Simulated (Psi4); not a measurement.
# C2H6AlN (SMILES CC#[N+][AlH3-]): wB97X-V/6-31G(d) (spherical functions)

Aim: the energy change on altering one bond length of C2H6AlN at wB97X-V/6-31G* (spherical functions), from 2 runs. 

The results are computed with Psi4 1.11.

2 further runs of the same task are left out: 2 that didn't finish.

**1. The system as given**

The species is C2H6AlN (10 atoms), meant as a singlet with charge 0. As SMILES, `CC#[N+][AlH3-]`. The shape is that of a PBE0-D4/def2-TZVP optimisation.

Bond lengths: C1–C2 1.442 Å, C2–N3 1.143 Å, N3–Al4 2.024 Å, C1–H5 1.091 Å, C1–H6 1.091 Å, C1–H7 1.091 Å, Al4–H8 1.600 Å, Al4–H9 1.600 Å, Al4–H10 1.600 Å. Some angles: C1–C2–N3 180.0°, C2–N3–Al4 179.8°, C2–C1–H5 109.6°, C2–C1–H6 109.7°, C2–C1–H7 109.6°, N3–Al4–H8 99.2°, N3–Al4–H9 99.2°, N3–Al4–H10 99.2°, H5–C1–H6 109.3°, H5–C1–H7 109.3°.

**2. The energy at wB97X-V/6-31G(d) (spherical functions)**

input.inp reads:

```
memory 1600 MB

molecule mol {
  0 1
  C     -0.999500     1.544300    -1.216600
  C     -0.344500     0.533500    -0.424400
  N      0.175300    -0.267700     0.204000
  Al     1.099600    -1.682300     1.317900
  H     -1.498900     2.258500    -0.560000
  H     -1.738400     1.077100    -1.869700
  H     -0.261100     2.069000    -1.825000
  H      0.538100    -2.991100     0.588600
  H      0.491000    -1.317100     2.752000
  H      2.621300    -1.275300     1.036200
  symmetry c1
  no_reorient
  no_com
}

set puream true
set e_convergence 1e-09
set d_convergence 1e-08
set scf_type pk
set dft_radial_points 99
set dft_spherical_points 590

result, w = energy('wb97x-v/6-31G*', return_wfn=True)
```

Command:

```console
$ psi4 -i input.inp -o input.out -n 1
```

input.out (excerpt; [...] marks lines left out):

```text
[...]
  Running in c1 symmetry.
[...]
  Nuclear repulsion =  131.584283528494694
[...]
  Multiplicity = 1
[...]
  Nalpha       = 19
  Nbeta        = 19
[...]
    Number of basis functions: 72
[...]
   @RKS iter   1:  -376.75277877886606   -1.04937e+00   6.84978e-03 ADIIS/DIIS
[...]
   @RKS iter  11:  -376.87905222657076   -1.47793e-12   1.81606e-09 DIIS
[...]
    Orbital Energies [Eh]
    ---------------------
    Doubly Occupied:
       1A    -56.002658     2A    -14.500029     3A    -10.403686
       4A    -10.368257     5A     -4.187211     6A     -2.734984
       7A     -2.728577     8A     -2.728576     9A     -1.117597
      10A     -0.961063    11A     -0.689290    12A     -0.624479
      13A     -0.624464    14A     -0.624203    15A     -0.508571
      16A     -0.508567    17A     -0.448195    18A     -0.349359
      19A     -0.349340
[...]
  @RKS Final Energy:  -376.87905222657076
   => Energetics <=
    Nuclear Repulsion Energy =            131.5842835284946943
    One-Electron Energy =                -777.5891271045248914
    Two-Electron Energy =                 296.4478621100246869
    DFT Exchange-Correlation Energy =     -27.4769112558555868
    Empirical Dispersion Energy =           0.0000000000000000
    VV10 Nonlocal Energy =                  0.1548404952903942
    Total Energy =                       -376.8790522265707637
[...]
 Multipole Moments:
 ------------------------------------------------------------------------------------
     Multipole            Electronic (a.u.)      Nuclear  (a.u.)        Total (a.u.)
 ------------------------------------------------------------------------------------
 L = 1.  Multiply by 2.5417464519 to convert [e a0] to [Debye]
 Dipole X            :        -15.9007233           14.3806268           -1.5200964
 Dipole Y            :         23.9838381          -21.6485135            2.3353246
 Dipole Z            :        -18.5340559           16.6991318           -1.8349241
 Magnitude           :                                                    3.3363724
[...]
```

Wall time 4.8 min (1 thread of Intel Xeon Platinum 8259CL at 2.50GHz (Skylake/Cascade Lake), shared host); peak memory 1.3 GiB.

**3. The distorted shape**

input.json reads:

```json
{
 "schema_name": "qcschema_input",
 "schema_version": 1,
 "molecule": {
  "schema_name": "qcschema_molecule",
  "schema_version": 2,
  "symbols": ["C", "C", "N", "Al", "H", "H", "H", "H", "H", "H"],
  "geometry": [-2.09812701, 2.76954481, -2.12655038, -0.8603564, 0.85940965, -0.62950935, 0.12192324, -0.65463892, 0.55799455, 1.8685971, -3.3278455, 2.66296048, -3.04185624, 4.11918721, -0.88575621, -3.49444564, 1.88666477, -3.36073051, -0.49340749, 3.90984335, -3.44875018, 0.80751588, -5.80111905, 1.28478322, 0.71850978, -2.63771752, 5.37301672, 4.74419334, -2.55872697, 2.13062463],
  "molecular_charge": 0,
  "molecular_multiplicity": 1,
  "fix_symmetry": "c1"
 },
 "driver": "energy",
 "model": {
  "method": "wb97x-v",
  "basis": "6-31G*"
 },
 "keywords": {
  "puream": true,
  "e_convergence": 1e-09,
  "d_convergence": 1e-08,
  "scf_type": "pk",
  "dft_radial_points": 99,
  "dft_spherical_points": 590
 }
}
```

Command:

```console
$ psi4 --qcschema input.json -n 1 --memory 1600MB
```

stdout (excerpt; [...] marks lines left out):

```text
[...]
  Running in c1 symmetry.
[...]
  Nuclear repulsion =  131.009592835058868
[...]
  Multiplicity = 1
[...]
  Nalpha       = 19
  Nbeta        = 19
[...]
    Number of basis functions: 72
[...]
   @RKS iter   1:  -376.73747264957063   -1.11204e+00   6.82977e-03 DIIS/ADIIS
[...]
   @RKS iter  11:  -376.86685522962830   -4.43379e-12   5.11645e-09 DIIS
[...]
    Orbital Energies [Eh]
    ---------------------
    Doubly Occupied:
       1A    -56.002671     2A    -14.500102     3A    -10.403994
       4A    -10.382725     5A     -4.187223     6A     -2.734995
       7A     -2.728590     8A     -2.728587     9A     -1.117525
      10A     -0.952911    11A     -0.685275    12A     -0.624633
      13A     -0.624290    14A     -0.603110    15A     -0.508613
      16A     -0.502262    17A     -0.448210    18A     -0.349354
      19A     -0.349315
[...]
  @RKS Final Energy:  -376.86685522962830
   => Energetics <=
    Nuclear Repulsion Energy =            131.0095928350588679
    One-Electron Energy =                -776.4905561999030397
    Two-Electron Energy =                 295.8960951210268604
    DFT Exchange-Correlation Energy =     -27.4367399563445389
    Empirical Dispersion Energy =           0.0000000000000000
    VV10 Nonlocal Energy =                  0.1547529705335729
    Total Energy =                       -376.8668552296282996
[...]
 Multipole Moments:
 ------------------------------------------------------------------------------------
     Multipole            Electronic (a.u.)      Nuclear  (a.u.)        Total (a.u.)
 ------------------------------------------------------------------------------------
 L = 1.  Multiply by 2.5417464519 to convert [e a0] to [Debye]
 Dipole X            :          0.3344758           -1.8486092           -1.5141334
 Dipole Y            :         -0.7372698            3.0735170            2.3362472
 Dipole Z            :          0.5967712           -2.4334439           -1.8366727
 Magnitude           :                                                    3.3352687
[...]
```

The result, in JSON:

```text
{
 "driver": "energy",
 "model": {
  "method": "wb97x-v",
  "basis": "6-31G*"
 },
 "success": true,
 "return_result": -376.8668552296283,
 "properties": {
  "calcinfo_nbasis": 72,
  "calcinfo_nmo": 72,
  "calcinfo_nalpha": 19,
  "calcinfo_nbeta": 19,
  "calcinfo_natom": 10,
  "nuclear_repulsion_energy": 131.00959283505887,
  "return_energy": -376.8668552296283,
  "scf_one_electron_energy": -776.490556199903,
  "scf_two_electron_energy": 295.89609512102686,
  "scf_vv10_energy": 0.15475297053357287,
  "scf_xc_energy": -27.43673995634454,
  "scf_dipole_moment": [-1.5141334046605133, 2.3362471962662843, -1.8366726831837892],
  "scf_total_energy": -376.8668552296283,
  "scf_iterations": 11
 }
}
```

Run time: 4.6 min. Hardware: 1 thread of Intel Xeon Platinum 8259CL at 2.50GHz (Skylake/Cascade Lake), shared host; peak memory 1.3 GiB.

**4. Summary of results**

At wB97X-V/6-31G* (spherical functions):

| quantity | value |
| --- | --- |
| first shape: total energy | -376.87905 Eh |
| first shape: dipole moment | 8.48 D |
| first shape: HOMO energy | -9.51 eV |
| first shape: LUMO energy | 1.76 eV |
| first shape: HOMO–LUMO gap | 11.27 eV |
| distorted shape: total energy | -376.86686 Eh |
| distorted shape: dipole moment | 8.48 D |
| distorted shape: HOMO energy | -9.51 eV |
| distorted shape: LUMO energy | 1.44 eV |
| distorted shape: HOMO–LUMO gap | 10.95 eV |
| energy change with the C1–H7 bond stretched from 1.091 to 1.255 Å | 0.332 eV |

What this shows: With the C1–H7 bond stretched from 1.091 to 1.255 Å the energy rises by 0.33 eV (32.0 kJ/mol). The first shape isn't relaxed at this level, so the change isn't measured from a minimum.
